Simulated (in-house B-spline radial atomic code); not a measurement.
# Db⁵⁵⁺: binding energies from hole states

Aim: the cost of two holes at once in Db⁵⁵⁺, against the sum of the two single holes.

Program: in-house B-spline radial atomic code version 1. Level of theory: Dirac-Hartree-Fock, average of configuration, Fermi nucleus, basis-set limit. These are calculated values, not measurements, unless marked.

## (1) Starting point

| Property | Result |
| --- | --- |
| element | dubnium (Z = 105) |
| charge | +55 |
| electrons | 50 |
| configuration | [Kr] 4d10 4f4 |
| Hamiltonian | Dirac-Coulomb |
| nucleus | Fermi, rms radius 5.960 fm |

Outer shells as boxes (Hund's rule):

[Kr] 4d10 4f4
```
[Kr] core
4d [↑↓][↑↓][↑↓][↑↓][↑↓]
4f [↑ ][↑ ][↑ ][↑ ][  ][  ][  ]
```

The boxes draw the filling by Hund's rule, which heavy ions in jj coupling don't follow; these runs average over all states of the configuration.

The configuration is taken from the isoelectronic series, and need not be the lowest at this charge.

Input settings:

```ini
Z = 105
electrons = 50.0
configuration = [Kr] 4d10 4f4
hamiltonian = dirac
method = hf
spin_polarised = False
nucleus = fermi
rms_radius = 5.959947587995139
mass_number = 268
atomic_mass = 268.125669
speed_of_light = 137.035999084
```

The reference is known from an earlier run: -37555.296231 hartree in all. Up to eight levels, counted from the top:

```csv
orbital,occupation,energy (eV),<r> (bohr)
3d5/2,6,-7909.80,0.1184
4s1/2,2,-4863.97,0.2467
4p1/2,2,-4647.82,0.2420
4p3/2,4,-4069.78,0.2746
4d3/2,4,-3737.50,0.2635
4d5/2,6,-3632.26,0.2723
4f5/2,1.71429,-3251.44,0.2458
4f7/2,2.28571,-3219.42,0.2497
```

Single holes known from earlier runs (ΔSCF): 1s 164723.0 eV, 2s 34861.1 eV, 2p1/2 33850.6 eV, 2p3/2 26278.9 eV, 3p3/2 8931.04 eV, 4s 4861.34 eV, 4d3/2 3735.10 eV, 4f 3230.43 eV.

## (2) The 1s and 2s holes

Settings: those of step 1 with these lines changed.

```diff
@@ -1,4 +1,4 @@
 Z = 105
-electrons = 50.0
-configuration = [Kr] 4d10 4f4
+electrons = 48.0
+configuration = 1s1 2s1 2p6 3s2 3p6 3d10 4s2 4p6 4d10 4f4
 hamiltonian = dirac
```

From the run's result record (rounded, not every field):

```text
{
  "status": "converged",
  "scf [iteration, energy, orbital gradient]": [
    [1, -29975.2396079, 414.0],
    [2, -30217.0535476, 61.8],
    [3, -30197.9752606, 53.1],
    [4, -30198.5000623, 29.5],
    [5, -30198.5334902, 1.96],
    [6, -30198.4869394, 1.38],
    [7, -30198.4760216, 0.478],
    [8, -30198.471242, 0.0122],
    [9, -30198.4712552, 0.0029],
    [10, -30198.4712552, 0.000931],
    [11, -30198.4712552, 0.000199],
    [12, -30198.4712552, 4.88e-05],
    [13, -30198.4712552, 6.68e-06],
    [14, -30198.4712552, 2.54e-06],
    [15, -30198.4712552, 4.47e-07]
  ],
  "energy [hartree]": {"total": -30198.4712552, "kinetic": 39360.8757414, "nuclear": -76142.4691469, "coulomb": 6928.6925024, "exact_exchange": -345.57035208},
  "breit [hartree]": {"gaunt": 31.61454, "retardation": -4.324051, "frequency_dependence": -0.8883216},
  "qed [hartree]": {"self_energy": 35.5946, "uehling": -10.81952, "wichmann_kroll": 0.6600098},
  "recoil [hartree]": 0.03654622,
  "total_with_corrections [hartree]": -30146.5974508,
  "orbitals [hartree, bohr; first row names the columns]": [
    ["name", "occ", "eps", "<r>"],
    ["1s1/2", 1.0, -5825.995, 0.010816],
    ["2s1/2", 1.0, -1665.1653, 0.045274],
    ["2p1/2", 2.0, -1295.2632, 0.035323],
    ["2p3/2", 4.0, -1003.7623, 0.047423],
    ["3s1/2", 2.0, -431.27139, 0.11681],
    ["3p1/2", 2.0, -416.97731, 0.10819],
    ["3p3/2", 4.0, -345.22768, 0.12894],
    ["3d3/2", 4.0, -320.51037, 0.10988],
    ["3d5/2", 6.0, -307.03469, 0.1158],
    ["4s1/2", 2.0, -188.28706, 0.24184],
    ["4p1/2", 2.0, -181.03415, 0.23606],
    ["4p3/2", 4.0, -158.36815, 0.26828],
    ["4d3/2", 4.0, -146.22898, 0.25635],
    ["4d5/2", 6.0, -142.00304, 0.26519],
    ["4f5/2", 1.7143, -127.72746, 0.23852],
    ["4f7/2", 2.2857, -126.41344, 0.24247]
  ],
  "sum_r [bohr^k]": {"-1": 725.4227, "1": 8.025028, "2": 1.936933},
  "energy_minus_base [hartree]": 7356.82498,
  "energy_minus_base_with_corrections [hartree]": 7306.4412
}
```

Wall time 0.8 s (1 thread, shared host).

energy_minus_base is the energy less that of the reference run.

## (3) The 2p3/2 and 2p1/2 holes

In configurations, a minus sign after the shell means j = l − 1/2 and a plus sign j = l + 1/2; the count of electrons follows.

Settings: those of step 2 with these lines changed.

```diff
@@ -2,3 +2,3 @@
 electrons = 48.0
-configuration = 1s1 2s1 2p6 3s2 3p6 3d10 4s2 4p6 4d10 4f4
+configuration = 1s2 2s2 2p-1 2p+3 3s2 3p6 3d10 4s2 4p6 4d10 4f4
 hamiltonian = dirac
```

Results of the run:

```text
{
  "status": "converged",
  "scf [iteration, energy, orbital gradient]": [
    [1, -35112.346024, 13.9],
    [2, -35320.4413152, 1.98],
    [3, -35326.646017, 0.797],
    [4, -35327.6906208, 0.322],
    [5, -35327.8937027, 0.0614],
    [6, -35327.9007101, 0.000459],
    [7, -35327.9007104, 1.89e-05],
    [8, -35327.9007104, 1.82e-07]
  ],
  "energy [hartree]": {"total": -35327.9007104, "kinetic": 47646.0132943, "nuclear": -89663.0665213, "coulomb": 7101.70205353, "exact_exchange": -412.549536992},
  "breit [hartree]": {"gaunt": 56.16407, "retardation": -5.556688, "frequency_dependence": -1.547526},
  "qed [hartree]": {"self_energy": 60.90532, "uehling": -19.19978, "wichmann_kroll": 1.157758},
  "recoil [hartree]": 0.04534965,
  "total_with_corrections [hartree]": -35235.9322,
  "orbitals [hartree, bohr; first row names the columns]": [
    ["name", "occ", "eps", "<r>"],
    ["1s1/2", 2.0, -6110.3158, 0.011046],
    ["2s1/2", 2.0, -1314.794, 0.04515],
    ["2p1/2", 1.0, -1285.8801, 0.035798],
    ["2p3/2", 3.0, -1000.5442, 0.047783],
    ["3s1/2", 2.0, -430.19985, 0.1172],
    ["3p1/2", 2.0, -414.26157, 0.10872],
    ["3p3/2", 4.0, -344.23685, 0.12916],
    ["3d3/2", 4.0, -320.19209, 0.11008],
    ["3d5/2", 6.0, -306.88375, 0.11593],
    ["4s1/2", 2.0, -187.94889, 0.24228],
    ["4p1/2", 2.0, -180.25621, 0.23701],
    ["4p3/2", 4.0, -158.06602, 0.26877],
    ["4d3/2", 4.0, -146.12385, 0.2566],
    ["4d5/2", 6.0, -141.95582, 0.26532],
    ["4f5/2", 1.7143, -127.79512, 0.2384],
    ["4f7/2", 2.2857, -126.47818, 0.24236]
  ],
  "sum_r [bohr^k]": {"-1": 854.3944, "1": 8.010488, "2": 1.940115},
  "energy_minus_base [hartree]": 2227.39552,
  "energy_minus_base_with_corrections [hartree]": 2217.10645
}
```

Run time: 0.46 s. Hardware: 1 thread, shared host.

## (4) The 3p3/2 and 4s holes

Settings: those of step 3 with these lines changed.

```diff
@@ -2,3 +2,3 @@
 electrons = 48.0
-configuration = 1s2 2s2 2p-1 2p+3 3s2 3p6 3d10 4s2 4p6 4d10 4f4
+configuration = 1s2 2s2 2p6 3s2 3p-2 3p+3 3d10 4s1 4p6 4d10 4f4
 hamiltonian = dirac
```

Results of the run:

```text
{
  "status": "converged",
  "scf [iteration, energy, orbital gradient]": [
    [1, -36874.7082894, 14.4],
    [2, -37039.1637936, 2.02],
    [3, -37043.5640385, 0.819],
    [4, -37044.3131834, 0.333],
    [5, -37044.4611615, 0.0618],
    [6, -37044.4660075, 0.000683],
    [7, -37044.4660081, 1.59e-05],
    [8, -37044.4660081, 1.55e-07]
  ],
  "energy [hartree]": {"total": -37044.4660081, "kinetic": 50214.3926134, "nuclear": -94318.2311787, "coulomb": 7512.69164284, "exact_exchange": -453.319085636},
  "breit [hartree]": {"gaunt": 66.08197, "retardation": -6.676042, "frequency_dependence": -1.814187},
  "qed [hartree]": {"self_energy": 61.553, "uehling": -19.33817, "wichmann_kroll": 1.171349},
  "recoil [hartree]": 0.04116942,
  "total_with_corrections [hartree]": -36943.4469247,
  "orbitals [hartree, bohr; first row names the columns]": [
    ["name", "occ", "eps", "<r>"],
    ["1s1/2", 2.0, -6070.4588, 0.011059],
    ["2s1/2", 2.0, -1294.6676, 0.045428],
    ["2p1/2", 2.0, -1258.357, 0.035944],
    ["2p3/2", 4.0, -979.04007, 0.048091],
    ["3s1/2", 2.0, -422.81369, 0.1185],
    ["3p1/2", 2.0, -406.69236, 0.11018],
    ["3p3/2", 3.0, -338.3943, 0.13128],
    ["3d3/2", 4.0, -313.35911, 0.11195],
    ["3d5/2", 6.0, -300.54825, 0.11775],
    ["4s1/2", 1.0, -186.18971, 0.24438],
    ["4p1/2", 2.0, -177.97236, 0.23955],
    ["4p3/2", 4.0, -156.12904, 0.27137],
    ["4d3/2", 4.0, -144.38833, 0.25973],
    ["4d5/2", 6.0, -140.36586, 0.26841],
    ["4f5/2", 1.7143, -126.90109, 0.24097],
    ["4f7/2", 2.2857, -125.60697, 0.24491]
  ],
  "sum_r [bohr^k]": {"-1": 898.7302, "1": 7.813917, "2": 1.901915},
  "energy_minus_base [hartree]": 510.830222,
  "energy_minus_base_with_corrections [hartree]": 509.591727
}
```

Run time: 0.45 s. Hardware: 1 thread, shared host.

## (5) The 4d3/2 and 4f holes

Settings: those of step 4 with these lines changed.

```diff
@@ -2,3 +2,3 @@
 electrons = 48.0
-configuration = 1s2 2s2 2p6 3s2 3p-2 3p+3 3d10 4s1 4p6 4d10 4f4
+configuration = 1s2 2s2 2p6 3s2 3p6 3d10 4s2 4p6 4d-3 4d+6 4f3
 hamiltonian = dirac
```

Results of the run:

```text
{
  "status": "converged",
  "scf [iteration, energy, orbital gradient]": [
    [1, -37136.743005, 12.9],
    [2, -37291.4844426, 1.65],
    [3, -37295.3211694, 0.681],
    [4, -37295.9823516, 0.279],
    [5, -37296.1152736, 0.0514],
    [6, -37296.1193591, 0.000433],
    [7, -37296.1193595, 1.43e-05],
    [8, -37296.1193595, 1.75e-07]
  ],
  "energy [hartree]": {"total": -37296.1193595, "kinetic": 50562.6550156, "nuclear": -95005.3555467, "coulomb": 7613.32907769, "exact_exchange": -466.747906027},
  "breit [hartree]": {"gaunt": 67.01585, "retardation": -6.81923, "frequency_dependence": -1.902292},
  "qed [hartree]": {"self_energy": 61.98791, "uehling": -19.434, "wichmann_kroll": 1.176814},
  "recoil [hartree]": 0.04138639,
  "total_with_corrections [hartree]": -37194.0529221,
  "orbitals [hartree, bohr; first row names the columns]": [
    ["name", "occ", "eps", "<r>"],
    ["1s1/2", 2.0, -6065.091, 0.01106],
    ["2s1/2", 2.0, -1290.9938, 0.045446],
    ["2p1/2", 2.0, -1254.0837, 0.035969],
    ["2p3/2", 4.0, -975.52965, 0.048093],
    ["3s1/2", 2.0, -421.31304, 0.11863],
    ["3p1/2", 2.0, -404.45008, 0.11043],
    ["3p3/2", 4.0, -336.46001, 0.13125],
    ["3d3/2", 4.0, -310.99347, 0.11245],
    ["3d5/2", 6.0, -298.61485, 0.11815],
    ["4s1/2", 2.0, -185.26831, 0.2452],
    ["4p1/2", 2.0, -177.15931, 0.24038],
    ["4p3/2", 4.0, -155.79513, 0.27238],
    ["4d3/2", 3.0, -143.6978, 0.26076],
    ["4d5/2", 6.0, -139.77235, 0.26951],
    ["4f5/2", 1.2857, -126.03303, 0.24245],
    ["4f7/2", 1.7143, -124.97775, 0.24635]
  ],
  "sum_r [bohr^k]": {"-1": 905.2767, "1": 7.713169, "2": 1.858634},
  "energy_minus_base [hartree]": 259.176871,
  "energy_minus_base_with_corrections [hartree]": 258.98573
}
```

It took 0.46 s on 1 thread, shared host.

Radial density 4πr²n(r) and radial functions P(r) = rR(r):

```csv
r (bohr),4πr²n,4d5/2,4f7/2
0.000973,47.31,0.0001,0.0000
0.00140,69.72,0.0002,0.0000
0.00201,98.23,0.0005,0.0000
0.00289,130.8,0.0014,0.0000
0.00415,160.6,0.0038,0.0000
0.00596,177.4,0.0103,0.0001
0.00857,173.2,0.0270,0.0005
0.0123,156.2,0.0677,0.0019
0.0177,156.3,0.1620,0.0069
0.0254,189.7,0.3556,0.0236
0.0365,208.4,0.6964,0.0756
0.0525,177.0,1.1448,0.2195
0.0754,183.2,1.4063,0.5524
0.108,193.9,0.9242,1.1479
0.156,111.9,-0.5860,1.8798
0.224,106.7,-2.0315,2.1712
0.321,68.39,-1.9205,1.5832
0.462,8.567,-0.7427,0.5982
0.663,0.1297,-0.0977,0.0889
0.953,0.0001064,-0.0028,0.0033
```

Clear maxima of the radial density (full grid of the record): 0.0072, 0.036, 0.090, 0.22 bohr.

X-ray form factor of the spherical density:

```csv
sinθ/λ (1/Å),f (electrons)
0,48.000
0.1,47.863
0.2,47.457
0.3,46.791
0.4,45.883
0.6,43.434
0.8,40.342
1,36.873
1.4,29.826
1.8,23.851
2.5,17.268
4,11.237
6,6.452
```

## (6) The 1s and 1s holes

Settings: those of step 5 with these lines changed.

```diff
@@ -2,3 +2,3 @@
 electrons = 48.0
-configuration = 1s2 2s2 2p6 3s2 3p6 3d10 4s2 4p6 4d-3 4d+6 4f3
+configuration = 2s2 2p6 3s2 3p6 3d10 4s2 4p6 4d10 4f4
 hamiltonian = dirac
```

Results of the run:

```text
{
  "status": "converged",
  "scf [iteration, energy, orbital gradient]": [
    [1, -25137.6596804, 13.9],
    [2, -25358.371318, 1.89],
    [3, -25365.1070769, 0.756],
    [4, -25366.236135, 0.306],
    [5, -25366.4545398, 0.0566],
    [6, -25366.4621904, 0.000315],
    [7, -25366.4621905, 1.45e-05],
    [8, -25366.4621905, 1.92e-07]
  ],
  "energy [hartree]": {"total": -25366.4621905, "kinetic": 32263.8825415, "nuclear": -64130.9068706, "coulomb": 6876.21433298, "exact_exchange": -375.652194405},
  "breit [hartree]": {"gaunt": 22.80355, "retardation": -2.315297, "frequency_dependence": -0.1433785},
  "qed [hartree]": {"self_energy": 17.46582, "uehling": -4.730841, "wichmann_kroll": 0.2856257},
  "recoil [hartree]": 0.03568653,
  "total_with_corrections [hartree]": -25333.0610224,
  "orbitals [hartree, bohr; first row names the columns]": [
    ["name", "occ", "eps", "<r>"],
    ["2s1/2", 2.0, -1331.3677, 0.044713],
    ["2p1/2", 2.0, -1310.1466, 0.034982],
    ["2p3/2", 4.0, -1010.9291, 0.047157],
    ["3s1/2", 2.0, -433.23054, 0.11647],
    ["3p1/2", 2.0, -419.5458, 0.10758],
    ["3p3/2", 4.0, -346.42176, 0.12852],
    ["3d3/2", 4.0, -320.80369, 0.10968],
    ["3d5/2", 6.0, -307.19165, 0.11565],
    ["4s1/2", 2.0, -188.86152, 0.24117],
    ["4p1/2", 2.0, -181.78616, 0.23511],
    ["4p3/2", 4.0, -158.73581, 0.26766],
    ["4d3/2", 4.0, -146.33459, 0.25608],
    ["4d5/2", 6.0, -142.06445, 0.26501],
    ["4f5/2", 1.7143, -127.64602, 0.23866],
    ["4f7/2", 2.2857, -126.33487, 0.24262]
  ],
  "sum_r [bohr^k]": {"-1": 610.885, "1": 8.044039, "2": 1.933403},
  "energy_minus_base [hartree]": 12188.834,
  "energy_minus_base_with_corrections [hartree]": 12119.9776
}
```

Run time: 0.44 s. Hardware: 1 thread, shared host.

## (7) Binding energies

| two holes | ΔSCF (eV) | less the two single holes (eV) |
| --- | --- | --- |
| 1s and 2s | 200189.4 | 605.29 |
| 2p3/2 and 2p1/2 | 60610.5 | 481.08 |
| 3p3/2 and 4s | 13900.4 | 108.01 |
| 4d3/2 and 4f | 7052.56 | 87.03 |
| 1s and 1s | 331675.1 | 2229.07 |

**Reading.** Two holes cost more than the sum of each, because the second electron leaves a more charged ion. The excess runs from 87.0 eV (4d3/2 and 4f) to 2229.1 eV (1s and 1s); it tends to be largest where both holes are compact. Two partly filled shells share a symmetry and can mix in the average, which may lower the energy, in these hole states: 1s and 2s. Values are for the free ion, measured from the vacuum level.
